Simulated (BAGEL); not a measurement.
# SrO (SMILES [O][Sr]): a chain of runs

Wanted: a series of 9 runs (RI-MP2/ANO-RCC-MB, RI-MP2/ANO-RCC-VDZ, RI-MP2/ANO-RCC-VDZP, RI-MP2/ANO-RCC-VTZP, RI-MP2/ANO-RCC-VQZP) of SrO. 

The results are computed with BAGEL 1.2.2.

1 further run of the same task is left out (set aside as unsound or not needed).

### 1 The system as given

SrO: 2 atoms, total charge 0, spin state singlet. SMILES: `[O][Sr]`. The O1–Sr2 distance was set to 2.486 Å, away from the relaxed value.

Bond lengths: O1–Sr2 2.486 Å.

### 2 The energy at RI-MP2/ANO-RCC-MB (DKH2, density fitting with AutoAux, property bond stretch) (run 1)

calc.json

```json
{ "bagel": [

{
  "title": "molecule",
  "basis": "ano-rcc-mb.json",
  "df_basis": "ano-rcc-mb-autoaux.json",
  "angstrom": true,
  "dkh": true,
  "geometry": [
    { "atom": "O", "xyz": [    0.000000,    0.000000,   -0.528140 ] },
    { "atom": "Sr", "xyz": [    0.000000,    0.000000,    1.957660 ] }
  ]
},
{ "title": "hf" },
{ "title": "mp2", "ncore": 15 }

]}
```

The basis set ANO-RCC-MB is read from a file made from the Basis Set Exchange's data (not shown).

Started as:

```
$ BAGEL_NUM_THREADS=1 BAGEL calc.json > calc.out
```

Log:

```text
* using 1 threads per process

  ===============================================================
  ===============================================================

  *** Geometry ***

  { "atom" : "O", "xyz" : [      0.000000,      0.000000,     -0.998040 ] },
  { "atom" : "Sr", "xyz" : [      0.000000,      0.000000,      3.699441 ] },

  Number of auxiliary basis functions:      508

  Since a DF basis is specified, we compute 2- and 3-index integrals:
    o Being stored without compression. Storage requirement is 0.003 GB

  Number of basis functions:       27
  Number of electrons      :       46

    * METHOD: MOLECULE                             0.39

  *** RHF ***

  === Nuclear Repulsion ===
    64.7155330452

      * DIIS with orbital gradients will be used.

  === RHF iteration (ano-rcc-mb.json) ===
      0      -3251.28610090          0.02108944           0.03
      1      -3245.47687849          0.10767311           0.03
      2      -3251.22444428          0.06250649           0.03
      3      -3250.22642648          0.10659036           0.03
      4      -3251.31360773          0.05544263           0.03
      5      -3251.73707404          0.01228120           0.03
      6      -3251.77117702          0.00334438           0.03
      7      -3251.77888252          0.00246977           0.03
      8      -3251.78249365          0.00083754           0.03
      9      -3251.78280749          0.00026460           0.03
     10      -3251.78284370          0.00004329           0.03
     11      -3251.78284442          0.00000227           0.03
     12      -3251.78284443          0.00000050           0.03
     13      -3251.78284443          0.00000002           0.03
     14      -3251.78284443          0.00000000           0.03
    * SCF iteration converged.

    * Permanent dipole moment:
           (   -0.000000,    -0.000000,    -0.758676) a.u.

    * METHOD: HF                                   0.85

  *** RHF ***

  === Nuclear Repulsion ===
    64.7155330452

      * DIIS with orbital gradients will be used.

  === RHF iteration (ano-rcc-mb.json) ===
      0      -3251.78284443          0.00000000           0.03
    * SCF iteration converged.

    * Permanent dipole moment:
           (   -0.000000,    -0.000000,    -0.758676) a.u.

  === DF-MP2 calculation ===

    * freezing 15 orbitals
    * 3-index integral transformation done
    * assembly done

      MP2 correlation energy:   -0.0543524389      0.00

      MP2 total energy:       -3251.8371968646

    * METHOD: MP2                                  0.19

  ===============================================================
```

Run time: 1.6 s. Hardware: 1 thread of Arm Neoverse N1, shared host; peak memory 0.086 GiB.

### 3 A single-point energy at RI-MP2/ANO-RCC-VDZ (DKH2, density fitting with AutoAux, property bond stretch) (run 2)

input.json

```json
{ "bagel" : [

{
  "title" : "molecule",
  "basis" : "ano-rcc-vdz.json",
  "df_basis" : "ano-rcc-vdz-autoaux.json",
  "angstrom" : "true",
  "dkh" : "true",
  "geometry" : [
    { "atom" : "O", "xyz" : [       0.000000,       0.000000,       0.045510 ] },
    { "atom" : "Sr", "xyz" : [       0.000000,       0.000000,       1.957660 ] }
  ]
},

{
  "title" : "hf"
},

{
  "title" : "mp2",
  "ncore" : 15
}

]}
```

The basis set ANO-RCC-VDZ is read from a file made from the Basis Set Exchange's data (not shown).

Started as:

```
$ BAGEL_NUM_THREADS=1 BAGEL input.json > input.out
```

Log:

```text
* using 1 threads per process

  ===============================================================
  ===============================================================

  *** Geometry ***

  { "atom" : "O", "xyz" : [      0.000000,      0.000000,      0.086001 ] },
  { "atom" : "Sr", "xyz" : [      0.000000,      0.000000,      3.699441 ] },

  Number of auxiliary basis functions:      508

  Since a DF basis is specified, we compute 2- and 3-index integrals:
    o Being stored without compression. Storage requirement is 0.005 GB

  Number of basis functions:       35
  Number of electrons      :       46

    * METHOD: MOLECULE                             0.40

  *** RHF ***

  === Nuclear Repulsion ===
    84.1303621806

      * DIIS with orbital gradients will be used.

  === RHF iteration (ano-rcc-vdz.json) ===
      0      -3251.24162039          0.05766188           0.04
      1      -3245.16043466          0.11180998           0.04
      2      -3251.46153296          0.04309901           0.04
      3      -3251.74620073          0.00338838           0.04
      4      -3251.75631486          0.00643752           0.04
      5      -3251.75907587          0.00719532           0.04
      6      -3251.76289109          0.00705660           0.04
      7      -3251.76916987          0.00295394           0.04
      8      -3251.77272480          0.00166859           0.04
      9      -3251.77296332          0.00105991           0.04
     10      -3251.77323205          0.00005787           0.04
     11      -3251.77323644          0.00001831           0.04
     12      -3251.77323694          0.00001172           0.04
     13      -3251.77323697          0.00000052           0.04
     14      -3251.77323697          0.00000009           0.04
     15      -3251.77323697          0.00000002           0.04
     16      -3251.77323697          0.00000001           0.04
    * SCF iteration converged.

    * Permanent dipole moment:
           (   -0.000000,    -0.000000,    -3.308610) a.u.

    * METHOD: HF                                   1.10

  *** RHF ***

  === Nuclear Repulsion ===
    84.1303621806

      * DIIS with orbital gradients will be used.

  === RHF iteration (ano-rcc-vdz.json) ===
      0      -3251.77323697          0.00000000           0.04
    * SCF iteration converged.

    * Permanent dipole moment:
           (   -0.000000,    -0.000000,    -3.308610) a.u.

  === DF-MP2 calculation ===

    * freezing 15 orbitals
    * 3-index integral transformation done
    * assembly done

      MP2 correlation energy:   -0.2288523577      0.01

      MP2 total energy:       -3252.0020893263

    * METHOD: MP2                                  0.22

  ===============================================================
```

It took 1.9 s on 1 thread of Arm Neoverse N1, shared host; peak memory 0.086 GiB.

Runs 3 to 4 aren't shown in full; the table further down has their settings and results.

### 4 The energy at RI-MP2/ANO-RCC-VDZP (DKH2, density fitting with AutoAux, property bond stretch) (run 5)

input.json

```json
{ "bagel" : [

{
  "title" : "molecule",
  "basis" : "ano-rcc-vdzp.json",
  "df_basis" : "ano-rcc-vdzp-autoaux.json",
  "angstrom" : "true",
  "dkh" : "true",
  "geometry" : [
    { "atom" : "O", "xyz" : [       0.000000,       0.000000,      -0.528140 ] },
    { "atom" : "Sr", "xyz" : [       0.000000,       0.000000,       1.957660 ] }
  ]
},

{
  "title" : "hf"
},

{
  "title" : "mp2",
  "ncore" : 15
}

]}
```

The basis set ANO-RCC-VDZP is read from a file made from the Basis Set Exchange's data (not shown).

Started as:

```
$ BAGEL_NUM_THREADS=1 BAGEL input.json > input.out
```

Log:

```text
* using 1 threads per process

  ===============================================================
  ===============================================================

  *** Geometry ***

  { "atom" : "O", "xyz" : [      0.000000,      0.000000,     -0.998040 ] },
  { "atom" : "Sr", "xyz" : [      0.000000,      0.000000,      3.699441 ] },

  Number of auxiliary basis functions:      556

  Since a DF basis is specified, we compute 2- and 3-index integrals:
    o Being stored without compression. Storage requirement is 0.009 GB

  Number of basis functions:       45
  Number of electrons      :       46

    * METHOD: MOLECULE                             0.53

  *** RHF ***

  === Nuclear Repulsion ===
    64.7155330452

      * DIIS with orbital gradients will be used.

  === RHF iteration (ano-rcc-vdzp.json) ===
      0      -3251.22533919          0.04876297           0.06
      1      -3244.97877583          0.08862005           0.06
      2      -3251.41129264          0.03930776           0.06
      3      -3251.74181978          0.01376816           0.06
      4      -3251.73807651          0.02009736           0.06
      5      -3251.77346700          0.01496445           0.06
      6      -3251.81447967          0.00656398           0.06
      7      -3251.82760789          0.00278226           0.06
      8      -3251.83345680          0.00134466           0.06
      9      -3251.83395150          0.00038442           0.06
     10      -3251.83414755          0.00025381           0.06
     11      -3251.83416091          0.00010119           0.06
     12      -3251.83416615          0.00001254           0.06
     13      -3251.83416626          0.00000296           0.06
     14      -3251.83416626          0.00000048           0.06
     15      -3251.83416626          0.00000007           0.06
     16      -3251.83416626          0.00000002           0.06
     17      -3251.83416626          0.00000001           0.06
    * SCF iteration converged.

    * Permanent dipole moment:
           (    0.000000,    -0.000000,    -3.610201) a.u.

    * METHOD: HF                                   1.57

  *** RHF ***

  === Nuclear Repulsion ===
    64.7155330452

      * DIIS with orbital gradients will be used.

  === RHF iteration (ano-rcc-vdzp.json) ===
      0      -3251.83416626          0.00000000           0.06
    * SCF iteration converged.

    * Permanent dipole moment:
           (    0.000000,    -0.000000,    -3.610201) a.u.

  === DF-MP2 calculation ===

    * freezing 15 orbitals
    * 3-index integral transformation done
    * assembly done

      MP2 correlation energy:   -0.4091988284      0.01

      MP2 total energy:       -3252.2433650905

    * METHOD: MP2                                  0.29

  ===============================================================
```

Run time: 2.5 s. Hardware: 1 thread of Arm Neoverse N1, shared host; peak memory 0.086 GiB.

Runs 6 to 8 aren't shown in full; the table further down has their settings and results.

### 5 A single-point energy at RI-MP2/ANO-RCC-VQZP (DKH2, density fitting with AutoAux, property bond stretch) (run 9)

Edit calc.json of step 2 so:

```diff
@@ -4,6 +4,6 @@
   "title": "molecule",
-  "basis": "ano-rcc-mb.json",
-  "df_basis": "ano-rcc-mb-autoaux.json",
-  "angstrom": true,
-  "dkh": true,
+  "basis": "ano-rcc-vqzp.json",
+  "df_basis": "ano-rcc-vqzp-autoaux.json",
+  "angstrom": "true",
+  "dkh": "true",
   "geometry": [
```

The basis set ANO-RCC-VQZP is read from a file made from the Basis Set Exchange's data (not shown).

Started as:

```
$ BAGEL_NUM_THREADS=1 BAGEL calc.json > calc.out
```

Log:

```text
* using 1 threads per process

  ===============================================================
  ===============================================================

  *** Geometry ***

  { "atom" : "O", "xyz" : [      0.000000,      0.000000,     -0.998040 ] },
  { "atom" : "Sr", "xyz" : [      0.000000,      0.000000,      3.699441 ] },

  Number of auxiliary basis functions:      854

  Since a DF basis is specified, we compute 2- and 3-index integrals:
    o Being stored without compression. Storage requirement is 0.110 GB

  Number of basis functions:      127
  Number of electrons      :       46

    * METHOD: MOLECULE                             2.05

  *** RHF ***

  === Nuclear Repulsion ===
    64.7155330452

      * DIIS with orbital gradients will be used.

  === RHF iteration (ano-rcc-vqzp.json) ===
      0      -3251.39592932          0.01847580           0.38
      1      -3244.27032360          0.03520899           0.38
      2      -3251.43749103          0.01640332           0.38
      3      -3251.53269600          0.01407508           0.38
      4      -3251.84037486          0.00139158           0.38
      5      -3251.84860534          0.00120584           0.38
      6      -3251.85072342          0.00062976           0.38
      7      -3251.85218205          0.00019968           0.38
      8      -3251.85271888          0.00018206           0.38
      9      -3251.85373345          0.00023726           0.38
     10      -3251.85394373          0.00017348           0.38
     11      -3251.85476619          0.00003707           0.38
     12      -3251.85476186          0.00007335           0.38
     13      -3251.85477152          0.00000523           0.38
     14      -3251.85477197          0.00000555           0.38
     15      -3251.85477207          0.00000240           0.38
     16      -3251.85477210          0.00000048           0.38
     17      -3251.85477211          0.00000022           0.38
     18      -3251.85477211          0.00000007           0.38
     19      -3251.85477211          0.00000005           0.38
     20      -3251.85477211          0.00000001           0.38
     21      -3251.85477211          0.00000000           0.38
    * SCF iteration converged.

    * Permanent dipole moment:
           (   -0.000000,    -0.000000,    -4.875415) a.u.

    * METHOD: HF                                  10.34

  *** RHF ***

  === Nuclear Repulsion ===
    64.7155330452

      * DIIS with orbital gradients will be used.

  === RHF iteration (ano-rcc-vqzp.json) ===
      0      -3251.85477211          0.00000000           0.38
    * SCF iteration converged.

    * Permanent dipole moment:
           (   -0.000000,    -0.000000,    -4.875416) a.u.

  === DF-MP2 calculation ===

    * freezing 15 orbitals
    * 3-index integral transformation done
    * assembly done

      MP2 correlation energy:   -0.5925782582      0.15

      MP2 total energy:       -3252.4473503654

    * METHOD: MP2                                  1.24

  ===============================================================
```

Run time: 14 s. Hardware: 1 thread of Arm Neoverse N1, shared host; peak memory 0.25 GiB.

### 6 The series

```
run                                                                            level     partner   energy (Eh)  correlation energy (mEh)  wall time
  1    RI-MP2/ANO-RCC-MB (DKH2, density fitting with AutoAux, property bond stretch)  bond moved  -3251.837197                     -54.4      1.6 s
  2   RI-MP2/ANO-RCC-VDZ (DKH2, density fitting with AutoAux, property bond stretch)        base  -3252.002089                    -228.9      1.9 s
  3   RI-MP2/ANO-RCC-VDZ (DKH2, density fitting with AutoAux, property bond stretch)  bond moved  -3252.027877                    -205.8      1.9 s
  4  RI-MP2/ANO-RCC-VDZP (DKH2, density fitting with AutoAux, property bond stretch)        base  -3252.251788                    -377.1      2.5 s
  5  RI-MP2/ANO-RCC-VDZP (DKH2, density fitting with AutoAux, property bond stretch)  bond moved  -3252.243365                    -409.2      2.5 s
  6  RI-MP2/ANO-RCC-VTZP (DKH2, density fitting with AutoAux, property bond stretch)        base  -3252.433482                    -505.3      6.3 s
  7  RI-MP2/ANO-RCC-VTZP (DKH2, density fitting with AutoAux, property bond stretch)  bond moved  -3252.394217                    -542.9      7.5 s
  8  RI-MP2/ANO-RCC-VQZP (DKH2, density fitting with AutoAux, property bond stretch)        base  -3252.490878                    -557.2       12 s
  9  RI-MP2/ANO-RCC-VQZP (DKH2, density fitting with AutoAux, property bond stretch)  bond moved  -3252.447350                    -592.6       14 s
```

Convergence of the total energy of singlet SrO with the basis set, against the last point:

```
   basis set  from the last (mEh)  wall time
 ANO-RCC-VDZ             +488.789      1.9 s
ANO-RCC-VDZP             +239.090      2.5 s
ANO-RCC-VTZP              +57.396      6.3 s
ANO-RCC-VQZP               +0.000       12 s
```

Convergence of the correlation energy (15 core orbitals frozen) of singlet SrO with the basis set, against the last point:

```
   basis set  from the last (mEh)  wall time
 ANO-RCC-VDZ             +328.348      1.9 s
ANO-RCC-VDZP             +180.062      2.5 s
ANO-RCC-VTZP              +51.855      6.3 s
ANO-RCC-VQZP               +0.000       12 s
```

### 7 Summary of results

| quantity | value |
| --- | --- |
| run 9, RI-MP2/ANO-RCC-VQZP: total energy | -3252.44735 Eh |
| run 9, RI-MP2/ANO-RCC-VQZP: correlation energy (15 core orbitals frozen) | -592.6 mEh |
| energy change with the O1–Sr2 bond stretched from 1.912 to 2.486 Å, RI-MP2/ANO-RCC-VDZ | -0.702 eV |
| energy change with the O1–Sr2 bond stretched from 1.912 to 2.486 Å, RI-MP2/ANO-RCC-VDZP | 0.229 eV |
| energy change with the O1–Sr2 bond stretched from 1.912 to 2.486 Å, RI-MP2/ANO-RCC-VTZP | 1.068 eV |
| energy change with the O1–Sr2 bond stretched from 1.912 to 2.486 Å, RI-MP2/ANO-RCC-VQZP | 1.184 eV |

**Reading.** At RI-MP2/ANO-RCC-VDZ: with the O1–Sr2 bond stretched from 1.912 to 2.486 Å the energy falls by 0.70 eV (16.2 kcal/mol). The first shape isn't relaxed at this level, so the change isn't measured from a minimum. At RI-MP2/ANO-RCC-VDZP: with the O1–Sr2 bond stretched from 1.912 to 2.486 Å the energy rises by 0.23 eV (5.3 kcal/mol). At RI-MP2/ANO-RCC-VTZP: with the O1–Sr2 bond stretched from 1.912 to 2.486 Å the energy rises by 1.07 eV (25 kcal/mol). At RI-MP2/ANO-RCC-VQZP: with the O1–Sr2 bond stretched from 1.912 to 2.486 Å the energy rises by 1.18 eV (27 kcal/mol). In run 1 the basis is minimal, so the values are rough. All runs together took 50 s, the longest 14 s.
